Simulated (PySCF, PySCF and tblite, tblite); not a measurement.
# C₃H₇B: a scan of ring puckering, part 3 of 4

PySCF and tblite. Atoms count from 0. The steps go on from the part before.

## 18. Couplings, coordinate held at 23.3: B3LYP/6-31G*+pcJ-1

Job settings and geometry (Å):

```
{"job": {"kind": "j", "xc": "B3LYP", "basis": {"default": "6-31G*", "H": "pcJ-1"}, "nuclei": ["H"], "every": 1, "pop": false}, "charge": 0, "multiplicity": 1}
B      1.176816    -0.035145     0.269804
C      0.180937    -1.040175    -0.414686
C     -0.903656    -0.039658     0.053668
C      0.117874     1.121237     0.119797
H      2.110910    -0.177967     0.953616
H      0.090780    -2.065573    -0.057211
H      0.198476    -1.074312    -1.501404
H     -1.746329     0.104393    -0.622751
H     -1.284633    -0.295003     1.040294
H      0.120351     1.658225    -0.825992
H     -0.022851     1.854792     0.913333
```

What it wrote:

```text
coarse grid: 8688 points
cycle   1  E = -143.3215607445  dE =  3.452e-01  |g| = 4.504e-01  |ddm| = 2.614e+00
cycle   2  E = -143.2890311031  dE =  3.253e-02  |g| = 5.721e-01  |ddm| = 9.418e-01
cycle   3  E = -143.3776426642  dE = -8.861e-02  |g| = 3.161e-02  |ddm| = 5.501e-01
cycle   4  E = -143.3778562977  dE = -2.136e-04  |g| = 1.343e-02  |ddm| = 4.395e-02
cycle   5  E = -143.3778971070  dE = -4.081e-05  |g| = 5.128e-03  |ddm| = 1.505e-02
cycle   6  E = -143.3779037067  dE = -6.600e-06  |g| = 4.115e-04  |ddm| = 4.293e-03
final grid: 82440 points
cycle   7  E = -143.3485663620  dE = -2.855e-05  |g| = 6.706e-03  |ddm| = 1.979e-02
cycle   8  E = -143.3485580981  dE =  8.264e-06  |g| = 8.770e-03  |ddm| = 1.340e-02
cycle   9  E = -143.3485783782  dE = -2.028e-05  |g| = 2.404e-04  |ddm| = 7.682e-03
cycle  10  E = -143.3485783889  dE = -1.068e-08  |g| = 1.268e-04  |ddm| = 3.272e-04
cycle  11  E = -143.3485783927  dE = -3.749e-09  |g| = 3.470e-05  |ddm| = 1.254e-04
cycle  12  E = -143.3485783930  dE = -3.024e-10  |g| = 4.430e-06  |ddm| = 3.034e-05
converged SCF energy = -143.3485783930

Indirect spin-spin couplings (Hz)
  i      j    bonds     total        FC       PSO       DSO        SD
  4 H    5 H    3      1.561     1.864     0.565    -0.868         -
  4 H    6 H    3     -0.652     0.048     1.079    -1.779         -
  4 H    7 H    4      0.762     1.487     1.309    -2.033         -
  4 H    9 H    3     -0.653     0.045     1.076    -1.774         -
  4 H   10 H    3      1.506     1.808     0.564    -0.867         -
  5 H    6 H    2    -19.606   -19.264     2.180    -2.522         -
  5 H    7 H    3      2.397     2.966     1.212    -1.781         -
  5 H    8 H    3      8.363     8.389     0.272    -0.298         -
  5 H    9 H    4     -2.403    -1.693     1.462    -2.172         -
  5 H   10 H    4      9.915    10.551     1.308    -1.944         -
  6 H    7 H    3     18.631    18.589     0.167    -0.125         -
  6 H    8 H    3     10.514    11.399     1.912    -2.797         -
  6 H    9 H    4      2.377     2.329    -0.107     0.155         -
  6 H   10 H    4     -2.380    -1.670     1.462    -2.172         -
  7 H    8 H    2    -11.433   -10.964     2.079    -2.548         -
  7 H    9 H    3     18.590    18.547     0.167    -0.124         -
  7 H   10 H    3      2.368     2.937     1.210    -1.779         -
  8 H    9 H    3     10.540    11.426     1.912    -2.798         -
  8 H   10 H    3      8.374     8.399     0.272    -0.298         -
  9 H   10 H    2    -19.462   -19.116     2.183    -2.529         -
```

It took 5.8 s on 1 thread of Intel Xeon Platinum 8488C, shared host; peak memory 0.53 GiB.

This run: HOMO -7.68 eV, LUMO -0.92 eV; dipole 0.57 D.

## 19. Couplings, coordinate held at -23.3: B3LYP/6-31G*+pcJ-1

Job settings and geometry (Å):

```
{"job": {"kind": "j", "xc": "B3LYP", "basis": {"default": "6-31G*", "H": "pcJ-1"}, "nuclei": ["H"], "every": 1, "pop": false}, "charge": 0, "multiplicity": 1}
B      1.208827     0.044327    -0.049711
C      0.150918    -1.117379    -0.106981
C     -0.874002     0.034472    -0.244296
C      0.088521     1.044218     0.425389
H      2.257992     0.197087    -0.535895
H     -0.030027    -1.652928     0.822254
H      0.170509    -1.853136    -0.910686
H     -1.056685     0.286528    -1.286667
H     -1.831313    -0.117816     0.254321
H      0.061318     2.068761     0.055495
H     -0.106667     1.077727     1.494401
```

What it wrote:

```text
coarse grid: 8688 points
cycle   1  E = -143.3218778536  dE =  3.463e-01  |g| = 4.504e-01  |ddm| = 2.614e+00
cycle   2  E = -143.2893198807  dE =  3.256e-02  |g| = 5.722e-01  |ddm| = 9.424e-01
cycle   3  E = -143.3779604122  dE = -8.864e-02  |g| = 3.152e-02  |ddm| = 5.504e-01
cycle   4  E = -143.3781728762  dE = -2.125e-04  |g| = 1.341e-02  |ddm| = 4.389e-02
cycle   5  E = -143.3782135725  dE = -4.070e-05  |g| = 5.126e-03  |ddm| = 1.505e-02
cycle   6  E = -143.3782201652  dE = -6.593e-06  |g| = 4.118e-04  |ddm| = 4.296e-03
final grid: 82440 points
cycle   7  E = -143.3485363048  dE = -2.916e-05  |g| = 6.563e-03  |ddm| = 1.784e-02
cycle   8  E = -143.3485283456  dE =  7.959e-06  |g| = 8.595e-03  |ddm| = 1.308e-02
cycle   9  E = -143.3485477894  dE = -1.944e-05  |g| = 2.088e-04  |ddm| = 7.516e-03
cycle  10  E = -143.3485477964  dE = -6.960e-09  |g| = 1.328e-04  |ddm| = 2.964e-04
cycle  11  E = -143.3485478006  dE = -4.194e-09  |g| = 3.057e-05  |ddm| = 1.269e-04
cycle  12  E = -143.3485478008  dE = -2.368e-10  |g| = 3.024e-06  |ddm| = 2.692e-05
converged SCF energy = -143.3485478008

Indirect spin-spin couplings (Hz)
  i      j    bonds     total        FC       PSO       DSO        SD
  4 H    5 H    3     -0.647     0.053     1.078    -1.779         -
  4 H    6 H    3      1.516     1.823     0.570    -0.877         -
  4 H    8 H    4      0.767     1.492     1.309    -2.033         -
  4 H    9 H    3      1.511     1.813     0.564    -0.865         -
  4 H   10 H    3     -0.654     0.043     1.077    -1.773         -
  5 H    6 H    2    -19.546   -19.202     2.180    -2.525         -
  5 H    7 H    3     10.519    11.404     1.912    -2.798         -
  5 H    8 H    3     18.639    18.593     0.160    -0.114         -
  5 H    9 H    4     -2.366    -1.657     1.462    -2.172         -
  5 H   10 H    4      2.381     2.332    -0.111     0.160         -
  6 H    7 H    3      8.362     8.387     0.271    -0.296         -
  6 H    8 H    3      2.371     2.938     1.205    -1.772         -
  6 H    9 H    4      9.933    10.569     1.309    -1.946         -
  6 H   10 H    4     -2.407    -1.698     1.463    -2.172         -
  7 H    8 H    2    -11.406   -10.937     2.081    -2.549         -
  7 H    9 H    3      8.376     8.402     0.273    -0.298         -
  7 H   10 H    3     10.520    11.407     1.913    -2.799         -
  8 H    9 H    3      2.363     2.933     1.213    -1.784         -
  8 H   10 H    3     18.600    18.558     0.168    -0.126         -
  9 H   10 H    2    -19.517   -19.173     2.183    -2.527         -
```

Wall time 5.9 s (1 thread of Intel Xeon Platinum 8488C, shared host); peak memory 0.55 GiB.

This run: HOMO -7.68 eV, LUMO -0.93 eV; dipole 0.57 D.

## 20. Couplings, coordinate held at 7.9: B3LYP/6-31G*+pcJ-1

Job settings and geometry (Å):

```
{"job": {"kind": "j", "xc": "B3LYP", "basis": {"default": "6-31G*", "H": "pcJ-1"}, "nuclei": ["H"], "every": 1, "pop": false}, "charge": 0, "multiplicity": 1}
B      1.219458    -0.009356     0.180439
C      0.156189    -1.068211    -0.304326
C     -0.942804    -0.014102    -0.045238
C      0.095795     1.096210     0.228266
H      2.344995    -0.052335     0.484266
H      0.044355    -1.998397     0.253338
H      0.215160    -1.346395    -1.356736
H     -1.612267     0.171602    -0.884519
H     -1.543833    -0.246263     0.832138
H      0.124737     1.835868    -0.571840
H     -0.057701     1.651421     1.153942
```

What it wrote:

```text
coarse grid: 8688 points
cycle   1  E = -143.3198682380  dE =  3.288e-01  |g| = 4.604e-01  |ddm| = 2.636e+00
cycle   2  E = -143.2868997268  dE =  3.297e-02  |g| = 5.802e-01  |ddm| = 9.712e-01
cycle   3  E = -143.3782517668  dE = -9.135e-02  |g| = 2.849e-02  |ddm| = 5.726e-01
cycle   4  E = -143.3784357264  dE = -1.840e-04  |g| = 9.174e-03  |ddm| = 3.546e-02
cycle   5  E = -143.3784509835  dE = -1.526e-05  |g| = 4.913e-03  |ddm| = 1.094e-02
cycle   6  E = -143.3784570341  dE = -6.051e-06  |g| = 1.739e-04  |ddm| = 3.915e-03
final grid: 82440 points
cycle   7  E = -143.3486495892  dE = -2.702e-05  |g| = 6.571e-03  |ddm| = 1.825e-02
cycle   8  E = -143.3486419503  dE =  7.639e-06  |g| = 8.510e-03  |ddm| = 1.319e-02
cycle   9  E = -143.3486610481  dE = -1.910e-05  |g| = 1.610e-04  |ddm| = 7.560e-03
cycle  10  E = -143.3486610527  dE = -4.651e-09  |g| = 7.765e-05  |ddm| = 2.103e-04
cycle  11  E = -143.3486610540  dE = -1.271e-09  |g| = 2.951e-05  |ddm| = 8.161e-05
cycle  12  E = -143.3486610542  dE = -2.182e-10  |g| = 2.891e-06  |ddm| = 2.431e-05
converged SCF energy = -143.3486610542

Indirect spin-spin couplings (Hz)
  i      j    bonds     total        FC       PSO       DSO        SD
  4 H    5 H    3     -0.751    -0.392     0.702    -1.061         -
  4 H    6 H    3     -2.032    -1.558     0.860    -1.334         -
  4 H    7 H    4      1.793     2.509     1.137    -1.853         -
  4 H    8 H    4      0.375     0.974     0.899    -1.497         -
  4 H    9 H    3     -2.027    -1.552     0.861    -1.335         -
  4 H   10 H    3     -0.753    -0.395     0.701    -1.059         -
  5 H    6 H    2    -22.665   -22.379     2.139    -2.425         -
  5 H    7 H    3      3.514     4.184     1.434    -2.105         -
  5 H    8 H    3     10.054     9.978     0.141    -0.065         -
  5 H    9 H    4     -5.300    -4.548     1.504    -2.256         -
  5 H   10 H    4     10.969    11.494     1.024    -1.549         -
  6 H    7 H    3     13.394    13.301     0.113    -0.020         -
  6 H    8 H    3      6.244     7.051     1.727    -2.534         -
  6 H    9 H    4      7.372     7.633     0.513    -0.774         -
  6 H   10 H    4     -5.254    -4.503     1.504    -2.256         -
  7 H    8 H    2    -12.639   -12.187     2.085    -2.538         -
  7 H    9 H    3     13.353    13.263     0.120    -0.030         -
  7 H   10 H    3      3.566     4.239     1.439    -2.112         -
  8 H    9 H    3      6.189     6.995     1.725    -2.530         -
  8 H   10 H    3     10.094    10.015     0.135    -0.056         -
  9 H   10 H    2    -22.680   -22.394     2.139    -2.425         -
```

Wall time 5.8 s (1 thread of Intel Xeon Platinum 8488C, shared host); peak memory 0.55 GiB.

In short: HOMO -7.68 eV, LUMO -0.99 eV; dipole 0.42 D.

## 21. Couplings, coordinate held at 37.9: B3LYP/6-31G*+pcJ-1

Job settings and geometry (Å):

```
{"job": {"kind": "j", "xc": "B3LYP", "basis": {"default": "6-31G*", "H": "pcJ-1"}, "nuclei": ["H"], "every": 1, "pop": false}, "charge": 0, "multiplicity": 1}
B      1.094457    -0.056369     0.334873
C      0.220051    -1.014748    -0.526344
C     -0.799989    -0.060420     0.159822
C      0.148053     1.156998     0.008448
H      1.723154    -0.271241     1.292704
H      0.139220    -2.076158    -0.300168
H      0.163706    -0.875657    -1.599836
H     -1.751698     0.035101    -0.362165
H     -0.999075    -0.323833     1.197362
H      0.089879     1.531297    -1.006763
H      0.015482     1.982103     0.704658
```

What it wrote:

```text
coarse grid: 8688 points
cycle   1  E = -143.3237325724  dE =  4.052e-01  |g| = 4.337e-01  |ddm| = 2.592e+00
cycle   2  E = -143.2951445255  dE =  2.859e-02  |g| = 5.481e-01  |ddm| = 8.891e-01
cycle   3  E = -143.3762918097  dE = -8.115e-02  |g| = 3.353e-02  |ddm| = 5.120e-01
cycle   4  E = -143.3765294966  dE = -2.377e-04  |g| = 1.631e-02  |ddm| = 5.492e-02
cycle   5  E = -143.3765986617  dE = -6.917e-05  |g| = 4.733e-03  |ddm| = 1.858e-02
cycle   6  E = -143.3766041788  dE = -5.517e-06  |g| = 8.441e-04  |ddm| = 4.304e-03
final grid: 82440 points
cycle   7  E = -143.3459574966  dE = -3.413e-05  |g| = 6.754e-03  |ddm| = 2.296e-02
cycle   8  E = -143.3459487441  dE =  8.752e-06  |g| = 8.920e-03  |ddm| = 1.287e-02
cycle   9  E = -143.3459696934  dE = -2.095e-05  |g| = 2.696e-04  |ddm| = 7.631e-03
cycle  10  E = -143.3459697056  dE = -1.219e-08  |g| = 1.733e-04  |ddm| = 4.225e-04
cycle  11  E = -143.3459697129  dE = -7.352e-09  |g| = 3.628e-05  |ddm| = 1.655e-04
cycle  12  E = -143.3459697133  dE = -3.391e-10  |g| = 4.652e-06  |ddm| = 3.392e-05
converged SCF energy = -143.3459697133

Indirect spin-spin couplings (Hz)
  i      j    bonds     total        FC       PSO       DSO        SD
  4 H    5 H    3      2.840     3.140     0.491    -0.791         -
  4 H    6 H    3      2.738     3.631     1.296    -2.189         -
  4 H    7 H    4     -3.489    -2.800     1.461    -2.150         -
  4 H    8 H    4      1.142     1.062    -0.003     0.083         -
  4 H    9 H    3      2.512     3.391     1.286    -2.166         -
  4 H   10 H    3      2.582     2.873     0.481    -0.772         -
  5 H    6 H    2    -13.348   -12.920     2.249    -2.678         -
  5 H    7 H    3      1.191     1.690     1.044    -1.544         -
  5 H    8 H    3      6.341     6.467     0.409    -0.534         -
  5 H    9 H    4     -0.679    -0.016     1.401    -2.064         -
  5 H   10 H    4      7.818     8.483     1.466    -2.131         -
  6 H    7 H    3     19.148    19.156     0.229    -0.237         -
  6 H    8 H    3     14.914    15.823     2.014    -2.924         -
  6 H    9 H    4      0.190    -0.129    -0.690     1.009         -
  6 H   10 H    4     -0.572     0.092     1.403    -2.067         -
  7 H    8 H    2    -16.162   -15.722     2.042    -2.482         -
  7 H    9 H    3     18.907    18.923     0.243    -0.259         -
  7 H   10 H    3      1.133     1.643     1.063    -1.574         -
  8 H    9 H    3     15.076    15.993     2.019    -2.936         -
  8 H   10 H    3      6.491     6.617     0.411    -0.537         -
  9 H   10 H    2    -13.004   -12.564     2.265    -2.705         -
```

Wall time 5.9 s (1 thread of Intel Xeon Platinum 8488C, shared host); peak memory 0.55 GiB.

This run: HOMO -7.66 eV, LUMO -0.40 eV; dipole 0.90 D.

## 22. Couplings, coordinate held at -31: B3LYP/6-31G*+pcJ-1

Job settings and geometry (Å):

```
{"job": {"kind": "j", "xc": "B3LYP", "basis": {"default": "6-31G*", "H": "pcJ-1"}, "nuclei": ["H"], "every": 1, "pop": false}, "charge": 0, "multiplicity": 1}
B      1.174392     0.053656    -0.086812
C      0.162605    -1.138089    -0.044058
C     -0.809562     0.047825    -0.288974
C      0.095636     1.037369     0.490676
H      2.080761     0.255475    -0.792746
H     -0.069751    -1.589694     0.915323
H      0.186854    -1.924409    -0.796950
H     -0.887071     0.303557    -1.343868
H     -1.812610    -0.082354     0.116376
H      0.069155     2.082360     0.186525
H     -0.147171     0.981377     1.547099
```

What it wrote:

```text
coarse grid: 8688 points
cycle   1  E = -143.3239786127  dE =  3.713e-01  |g| = 4.407e-01  |ddm| = 2.601e+00
cycle   2  E = -143.2934303616  dE =  3.055e-02  |g| = 5.590e-01  |ddm| = 9.109e-01
cycle   3  E = -143.3779410009  dE = -8.451e-02  |g| = 3.379e-02  |ddm| = 5.279e-01
cycle   4  E = -143.3781805149  dE = -2.395e-04  |g| = 1.605e-02  |ddm| = 5.152e-02
cycle   5  E = -143.3782445278  dE = -6.401e-05  |g| = 4.864e-03  |ddm| = 1.760e-02
cycle   6  E = -143.3782504123  dE = -5.884e-06  |g| = 6.678e-04  |ddm| = 4.249e-03
final grid: 82440 points
cycle   7  E = -143.3480175889  dE = -3.230e-05  |g| = 6.648e-03  |ddm| = 2.122e-02
cycle   8  E = -143.3480093000  dE =  8.289e-06  |g| = 8.742e-03  |ddm| = 1.290e-02
cycle   9  E = -143.3480293937  dE = -2.009e-05  |g| = 2.565e-04  |ddm| = 7.526e-03
cycle  10  E = -143.3480294041  dE = -1.048e-08  |g| = 1.716e-04  |ddm| = 4.101e-04
cycle  11  E = -143.3480294114  dE = -7.250e-09  |g| = 3.196e-05  |ddm| = 1.569e-04
cycle  12  E = -143.3480294117  dE = -2.640e-10  |g| = 3.239e-06  |ddm| = 2.898e-05
converged SCF energy = -143.3480294117

Indirect spin-spin couplings (Hz)
  i      j    bonds     total        FC       PSO       DSO        SD
  4 H    5 H    3      1.518     2.346     1.215    -2.043         -
  4 H    6 H    3      2.707     2.992     0.494    -0.778         -
  4 H    7 H    4      0.589     0.691     0.258    -0.360         -
  4 H    8 H    4     -1.681    -0.978     1.403    -2.106         -
  4 H    9 H    3      2.621     2.901     0.488    -0.768         -
  4 H   10 H    3      1.469     2.292     1.212    -2.034         -
  5 H    6 H    2    -16.231   -15.838     2.222    -2.614         -
  5 H    7 H    3     12.992    13.893     1.964    -2.865         -
  5 H    8 H    3     20.428    20.403     0.181    -0.157         -
  5 H    9 H    4     -1.355    -0.671     1.430    -2.114         -
  5 H   10 H    4      0.459     0.283    -0.394     0.571         -
  6 H    7 H    3      7.584     7.662     0.337    -0.414         -
  6 H    8 H    3      1.897     2.432     1.127    -1.662         -
  6 H    9 H    4      8.150     8.803     1.394    -2.047         -
  6 H   10 H    4     -1.409    -0.725     1.430    -2.113         -
  7 H    8 H    2    -13.078   -12.613     2.067    -2.533         -
  7 H    9 H    3      7.642     7.721     0.340    -0.420         -
  7 H   10 H    3     13.045    13.948     1.965    -2.868         -
  8 H    9 H    3      1.880     2.419     1.134    -1.673         -
  8 H   10 H    3     20.326    20.304     0.185    -0.163         -
  9 H   10 H    2    -16.139   -15.744     2.226    -2.621         -
```

It took 5.8 s on 1 thread of Intel Xeon Platinum 8488C, shared host; peak memory 0.55 GiB.

In short: HOMO -7.64 eV, LUMO -0.70 eV; dipole 0.74 D.

## 23. Couplings, coordinate held at -15.6: B3LYP/6-31G*+pcJ-1

Job settings and geometry (Å):

```
{"job": {"kind": "j", "xc": "B3LYP", "basis": {"default": "6-31G*", "H": "pcJ-1"}, "nuclei": ["H"], "every": 1, "pop": false}, "charge": 0, "multiplicity": 1}
B      1.226097     0.035962    -0.011322
C      0.145235    -1.099966    -0.167747
C     -0.915639     0.022955    -0.198660
C      0.084634     1.057515     0.363791
H      2.360849     0.129514    -0.263989
H      0.014814    -1.727715     0.712725
H      0.162479    -1.767333    -1.029511
H     -1.213273     0.263218    -1.217483
H     -1.812631    -0.148283     0.396854
H      0.054164     2.048231    -0.089534
H     -0.068054     1.196717     1.433344
```

What it wrote:

```text
coarse grid: 8688 points
cycle   1  E = -143.3202068742  dE =  3.345e-01  |g| = 4.571e-01  |ddm| = 2.626e+00
cycle   2  E = -143.2872786148  dE =  3.293e-02  |g| = 5.780e-01  |ddm| = 9.619e-01
cycle   3  E = -143.3778127270  dE = -9.053e-02  |g| = 2.931e-02  |ddm| = 5.650e-01
cycle   4  E = -143.3780036169  dE = -1.909e-04  |g| = 1.052e-02  |ddm| = 3.804e-02
cycle   5  E = -143.3780254743  dE = -2.186e-05  |g| = 5.108e-03  |ddm| = 1.236e-02
cycle   6  E = -143.3780320190  dE = -6.545e-06  |g| = 2.442e-04  |ddm| = 4.142e-03
final grid: 82440 points
cycle   7  E = -143.3489015538  dE = -2.757e-05  |g| = 6.590e-03  |ddm| = 2.010e-02
cycle   8  E = -143.3488938420  dE =  7.712e-06  |g| = 8.548e-03  |ddm| = 1.325e-02
cycle   9  E = -143.3489130971  dE = -1.926e-05  |g| = 1.921e-04  |ddm| = 7.563e-03
cycle  10  E = -143.3489131039  dE = -6.801e-09  |g| = 9.358e-05  |ddm| = 2.514e-04
cycle  11  E = -143.3489131058  dE = -1.938e-09  |g| = 3.200e-05  |ddm| = 9.861e-05
cycle  12  E = -143.3489131061  dE = -2.555e-10  |g| = 3.726e-06  |ddm| = 2.743e-05
converged SCF energy = -143.3489131061

Indirect spin-spin couplings (Hz)
  i      j    bonds     total        FC       PSO       DSO        SD
  4 H    5 H    3     -1.851    -1.291     0.943    -1.503         -
  4 H    6 H    3      0.179     0.517     0.653    -0.992         -
  4 H    8 H    4      1.974     2.704     1.220    -1.949         -
  4 H    9 H    3      0.158     0.497     0.655    -0.994         -
  4 H   10 H    3     -1.845    -1.285     0.943    -1.503         -
  5 H    6 H    2    -21.650   -21.346     2.151    -2.456         -
  5 H    7 H    3      8.268     9.125     1.842    -2.699         -
  5 H    8 H    3     15.434    15.372     0.151    -0.088         -
  5 H    9 H    4     -3.813    -3.079     1.487    -2.221         -
  5 H   10 H    4      5.004     5.096     0.184    -0.276         -
  6 H    7 H    3      9.032     9.002     0.202    -0.172         -
  6 H    8 H    3      2.619     3.229     1.303    -1.913         -
  6 H    9 H    4     11.269    11.868     1.199    -1.799         -
  6 H   10 H    4     -3.809    -3.075     1.487    -2.221         -
  7 H    8 H    2    -11.710   -11.249     2.085    -2.546         -
  7 H    9 H    3      9.026     8.999     0.208    -0.181         -
  7 H   10 H    3      8.308     9.166     1.843    -2.701         -
  8 H    9 H    3      2.605     3.213     1.301    -1.910         -
  8 H   10 H    3     15.425    15.361     0.148    -0.084         -
  9 H   10 H    2    -21.622   -21.316     2.152    -2.457         -
```

Run time: 5.7 s. Hardware: 1 thread of Intel Xeon Platinum 8488C, shared host; peak memory 0.54 GiB.

In short: HOMO -7.70 eV, LUMO -0.98 eV; dipole 0.47 D.

[end of part 3 of 4]
